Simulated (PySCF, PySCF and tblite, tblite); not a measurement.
# C₄H₄F₃NO: a path driven as rotation about a bond, and NMR exchange, part 2 of 2

PySCF and tblite. Atoms count from 0. The steps go on from the part before.

## (8) Shieldings, saddle of leg 1: PBE0/pcSseg-1

What the job is given:

```
{"job": {"kind": "nmr", "xc": "PBE0", "basis": "pcSseg-1", "pop": false}, "charge": 0, "multiplicity": 1}
O     -2.077927    -0.352319     1.214663
C     -1.950917     0.404394     0.293825
N     -1.087623     0.234984    -0.742446
C     -0.180914    -0.846817    -0.785564
C      0.998089    -0.843377    -0.181388
C      1.536559     0.340225     0.568240
F      2.875401     0.295835     0.642592
F      1.086924     0.423398     1.825588
F      1.232839     1.511883    -0.023200
H     -2.545181     1.326662     0.170334
H     -1.023477     0.933336    -1.467173
H     -0.517500    -1.729663    -1.318279
H      1.653725    -1.698538    -0.197195
```

Output:

```text
coarse grid: 12232 points
cycle   1  E = -583.3386872714  dE =  1.708e+00  |g| = 1.174e+00  |ddm| = 3.264e+00
cycle   2  E = -582.6474967432  dE =  6.912e-01  |g| = 2.247e+00  |ddm| = 2.544e+00
cycle   3  E = -583.5666316969  dE = -9.191e-01  |g| = 3.584e-01  |ddm| = 2.047e+00
cycle   4  E = -583.5888954612  dE = -2.226e-02  |g| = 1.107e-01  |ddm| = 2.927e-01
cycle   5  E = -583.5907120897  dE = -1.817e-03  |g| = 3.408e-02  |ddm| = 7.677e-02
cycle   6  E = -583.5909428280  dE = -2.307e-04  |g| = 1.206e-02  |ddm| = 2.849e-02
cycle   7  E = -583.5909763161  dE = -3.349e-05  |g| = 3.146e-03  |ddm| = 1.031e-02
cycle   8  E = -583.5909783150  dE = -1.999e-06  |g| = 6.982e-04  |ddm| = 2.906e-03
final grid: 123336 points
cycle   9  E = -583.6701419396  dE = -3.008e-05  |g| = 1.235e-02  |ddm| = 2.687e-02
cycle  10  E = -583.6700648700  dE =  7.707e-05  |g| = 2.387e-02  |ddm| = 2.298e-02
cycle  11  E = -583.6701700826  dE = -1.052e-04  |g| = 2.194e-03  |ddm| = 1.637e-02
cycle  12  E = -583.6701710493  dE = -9.668e-07  |g| = 4.036e-04  |ddm| = 1.729e-03
cycle  13  E = -583.6701710693  dE = -2.002e-08  |g| = 1.775e-04  |ddm| = 3.247e-04
cycle  14  E = -583.6701710752  dE = -5.887e-09  |g| = 5.911e-05  |ddm| = 1.520e-04
cycle  15  E = -583.6701710760  dE = -7.792e-10  |g| = 1.575e-05  |ddm| = 5.079e-05
converged SCF energy = -583.6701710760

GIAO shielding tensors (ppm)
atom      isotropic    diamagn.    paramagn.     s11        s22        s33       span
  0 O     -108.220     401.023    -509.243   -436.707   -225.140    337.187    773.894
  1 C       26.611     244.592    -217.981    -71.060     58.711     92.180    163.240
  2 N      129.739     330.857    -201.118     35.538    134.848    218.832    183.294
  3 C       40.617     250.990    -210.373    -72.314     61.264    132.900    205.214
  4 C       48.086     257.333    -209.248    -64.111     73.310    135.058    199.169
  5 C       55.764     239.645    -183.880     48.085     55.957     63.250     15.165
  6 F      249.036     470.394    -221.358    174.063    229.309    343.736    169.673
  7 F      238.355     474.773    -236.418    160.520    232.597    321.949    161.429
  8 F      248.627     477.439    -228.812    171.409    237.696    336.775    165.367
  9 H       23.561      26.763      -3.202     20.524     22.858     27.303      6.779
 10 H       26.456      33.824      -7.369     23.046     25.762     30.560      7.514
 11 H       24.959      29.439      -4.480     21.659     26.085     27.135      5.476
 12 H       25.415      30.180      -4.765     24.109     24.393     27.742      3.633
```

Run time: 19 s. Hardware: 1 thread of Arm Neoverse V2, shared host; peak memory 0.8 GiB.

Key values: HOMO -7.81 eV, LUMO -1.31 eV; dipole 4.10 D.

## (9) Shieldings, end: PBE0/pcSseg-1

What the job is given:

```
{"job": {"kind": "nmr", "xc": "PBE0", "basis": "pcSseg-1", "pop": false}, "charge": 0, "multiplicity": 1}
O     -1.403662     0.354045     1.384276
C     -1.724242     0.653627     0.272858
N     -1.180754     0.144278    -0.878880
C     -0.155493    -0.788605    -0.931781
C      0.948979    -0.818762    -0.189648
C      1.435219     0.226929     0.764440
F      2.778727     0.340635     0.642358
F      1.216671    -0.051580     2.052171
F      0.951779     1.454022     0.522717
H     -2.534139     1.366812     0.039549
H     -1.676065     0.310773    -1.742715
H     -0.302625    -1.570590    -1.667325
H      1.643779    -1.636486    -0.295654
```

Output:

```text
coarse grid: 12232 points
cycle   1  E = -583.3418316893  dE =  1.729e+00  |g| = 1.169e+00  |ddm| = 3.291e+00
cycle   2  E = -582.6545040479  dE =  6.873e-01  |g| = 2.237e+00  |ddm| = 2.474e+00
cycle   3  E = -583.5690639754  dE = -9.146e-01  |g| = 3.657e-01  |ddm| = 1.970e+00
cycle   4  E = -583.5922724823  dE = -2.321e-02  |g| = 1.064e-01  |ddm| = 2.844e-01
cycle   5  E = -583.5939328547  dE = -1.660e-03  |g| = 3.493e-02  |ddm| = 7.757e-02
cycle   6  E = -583.5941851311  dE = -2.523e-04  |g| = 1.071e-02  |ddm| = 3.015e-02
cycle   7  E = -583.5942112904  dE = -2.616e-05  |g| = 3.228e-03  |ddm| = 9.781e-03
cycle   8  E = -583.5942133546  dE = -2.064e-06  |g| = 7.229e-04  |ddm| = 2.745e-03
final grid: 123336 points
cycle   9  E = -583.6749239499  dE = -3.661e-05  |g| = 1.236e-02  |ddm| = 2.562e-02
cycle  10  E = -583.6748494799  dE =  7.447e-05  |g| = 2.362e-02  |ddm| = 2.228e-02
cycle  11  E = -583.6749518889  dE = -1.024e-04  |g| = 2.361e-03  |ddm| = 1.579e-02
cycle  12  E = -583.6749530066  dE = -1.118e-06  |g| = 4.161e-04  |ddm| = 1.845e-03
cycle  13  E = -583.6749530289  dE = -2.237e-08  |g| = 1.918e-04  |ddm| = 3.611e-04
cycle  14  E = -583.6749530361  dE = -7.136e-09  |g| = 5.993e-05  |ddm| = 1.666e-04
cycle  15  E = -583.6749530369  dE = -7.949e-10  |g| = 1.795e-05  |ddm| = 5.506e-05
converged SCF energy = -583.6749530369

GIAO shielding tensors (ppm)
atom      isotropic    diamagn.    paramagn.     s11        s22        s33       span
  0 O     -129.290     402.849    -532.139   -486.388   -253.281    351.799    838.186
  1 C       27.065     244.797    -217.731    -76.910     65.920     92.186    169.096
  2 N      112.619     330.598    -217.980      4.226    148.154    185.476    181.250
  3 C       54.172     251.532    -197.360    -50.731     69.979    143.268    193.999
  4 C       67.027     256.938    -189.911    -28.190     87.490    141.781    169.971
  5 C       55.323     238.322    -182.999     50.124     54.764     61.082     10.959
  6 F      239.625     471.474    -231.849    156.850    217.247    344.777    187.927
  7 F      247.663     472.733    -225.071    184.373    233.592    325.023    140.650
  8 F      258.912     477.799    -218.887    170.641    267.383    338.710    168.069
  9 H       23.478      26.482      -3.003     19.728     23.028     27.679      7.952
 10 H       25.980      32.271      -6.290     21.827     25.988     30.125      8.298
 11 H       25.630      29.512      -3.882     21.703     26.825     28.361      6.657
 12 H       26.187      29.778      -3.591     23.883     26.150     28.528      4.645
```

Wall time 19 s (1 thread of Arm Neoverse V2, shared host); peak memory 0.8 GiB.

This run: HOMO -7.62 eV, LUMO -1.06 eV; dipole 5.57 D.

## (10) Barriers, rates and exchange

What the job is given:

```
{"job": {"smiles": "O=CN/C=C\\C(F)(F)F", "charge": 0, "mult": 1, "motion": "rotation", "what": "enamine", "atoms": [3, 2], "drives": [{"terms": [["t", [4, 3, 2, 1], 0.25], ["t", [4, 3, 2, 10], 0.25], ["t", [11, 3, 2, 1], 0.25], ["t", [11, 3, 2, 10], 0.25]], "by": 180, "n": 12}], "flip": [3, 2], "study": "path", "level": {"kind": "nmr", "xc": "PBE0", "basis": "pcSseg-1"}, "fields": [200, 400, 600], "first": 2, "seed": 447, "kind": "path"}, "charge": 0, "multiplicity": 1}
O     -3.014177    -0.805654    -0.420636
C     -2.416877     0.192377    -0.133658
N     -1.054771     0.278949    -0.008404
C     -0.237262    -0.804288    -0.205492
C      1.093235    -0.802813    -0.108774
C      1.872949     0.420173     0.236181
F      3.186668     0.196564     0.276746
F      1.530698     0.941089     1.438549
F      1.678970     1.433365    -0.641226
H     -2.903557     1.161679     0.063847
H     -0.639906     1.167915     0.235587
H     -0.778072    -1.706203    -0.457855
H      1.675175    -1.690599    -0.276460
```

Output:

```text
stationary points (kcal/mol above the start)
  n  kind          group   xTB      DFT    lowest mode
  0  minimum      Cs       0.00     0.00      33.6
  1  saddle       C1      11.73    12.00    -146.9
  2  minimum      C1       8.31     8.90      75.6

GFN2-xTB energies: T/K, barrier G, reaction G (kcal/mol), k forward, k back (1/s)
 150.00    10.85     8.40   0.000961   8.41e+08
 200.00    10.87     8.44       10.9   9.23e+09
 250.00    10.90     8.48   3.09e+03   4.01e+10
 298.15    10.93     8.51   1.22e+05   1.05e+11
 350.00    10.96     8.54   2.08e+06   2.23e+11
 400.00    11.00     8.56   1.62e+07   3.87e+11
 500.00    11.10     8.60   2.93e+08   8.42e+11

PBE0/pcSseg-1 + D3(BJ) energies: T/K, barrier G, reaction G (kcal/mol), k forward, k back (1/s)
 150.00    11.13     9.00   0.000379   2.43e+09
 200.00    11.15     9.04       5.44   2.05e+10
 250.00    11.18     9.07   1.77e+03   7.59e+10
 298.15    11.20     9.10   7.62e+04    1.8e+11
 350.00    11.24     9.13    1.4e+06   3.52e+11
 400.00    11.28     9.16   1.15e+07   5.76e+11
 500.00    11.38     9.19   2.22e+08   1.16e+12
```

Barriers by level (kcal/mol; entropies in cal/(mol K)). Zero-point and thermal terms come from xTB in every row. ΔG‡ leaves symmetry out; the rate counts equivalent paths (a factor of 2); effective ΔG‡, where given, is the barrier that would give that rate by Eyring's equation alone:

| level | ΔE‡ | with zero-point | ΔH‡ | ΔS‡ | ΔG‡ (298 K) | ΔE of reaction | k at 298 K (1/s) | effective ΔG‡ |
| --- | --- | --- | --- | --- | --- | --- | --- | --- |
| GFN2-xTB | 11.73 | 10.79 | 10.58 | -1.2 | 10.93 | 8.31 | 1.2e+05 | 10.52 |
| PBE0/pcSseg-1 + D3(BJ) | 12.00 | 11.07 | 10.86 | -1.2 | 11.20 | 8.90 | 7.6e+04 | 10.79 |

Sites that the driver pairs across this motion, and where their lines would merge (no couplings; faster rotations or exchange between molecules can average them sooner):

```csv
nucleus,sites: shielding (ppm),proton frequency (MHz),spread (Hz),coalescence (K),lines at 298 K
¹⁹F,"F6, F7, F8: 242.9; F6, F7, F8 (end): 248.7",600,3318,not given,–
¹³C,C4: 84.1; C4 (end): 67.0,600,2575,not given,–
¹⁷O,O0: -117.1; O0 (end): -129.3,600,993,not given,–
¹H,H11: 24.02; H11 (end): 25.63,600,964,not given,–
¹H,H10: 24.55; H10 (end): 25.98,600,860,not given,–
¹⁵N,N2: 98.9; N2 (end): 112.6,600,835,not given,–
¹³C,C3: 50.2; C3 (end): 54.2,600,598,not given,–
¹³C,C5: 53.5; C5 (end): 55.3,600,269,not given,–
```

A dash: the driver gave no coalescence for this row (it judged the minor form too scarce).

Rows that set an atom against itself at the end compare its shielding in the two forms.

Lines of quadrupolar nuclei are broad, so their coalescence could hardly be seen.

## (11) Outcome

What follows sums up all 2 parts.

| quantity | value |
| --- | --- |
| barrier (PBE0/pcSseg-1 + D3(BJ)) | ΔE‡ 12.0, ΔG‡(298 K) 11.2 kcal/mol |
| barrier (GFN2-xTB) | ΔE‡ 11.7 kcal/mol |
| rate at 298 K | 7.6e+04 s⁻¹ |
| end of the path | 8.9 kcal/mol from the start |

In words: DFT puts the top 12.0 kcal/mol above the start (xTB: 11.7); the rate from the DFT barrier is 7.6e+04 s⁻¹ at 298 K. An error of 1.4 kcal/mol changes that rate tenfold.
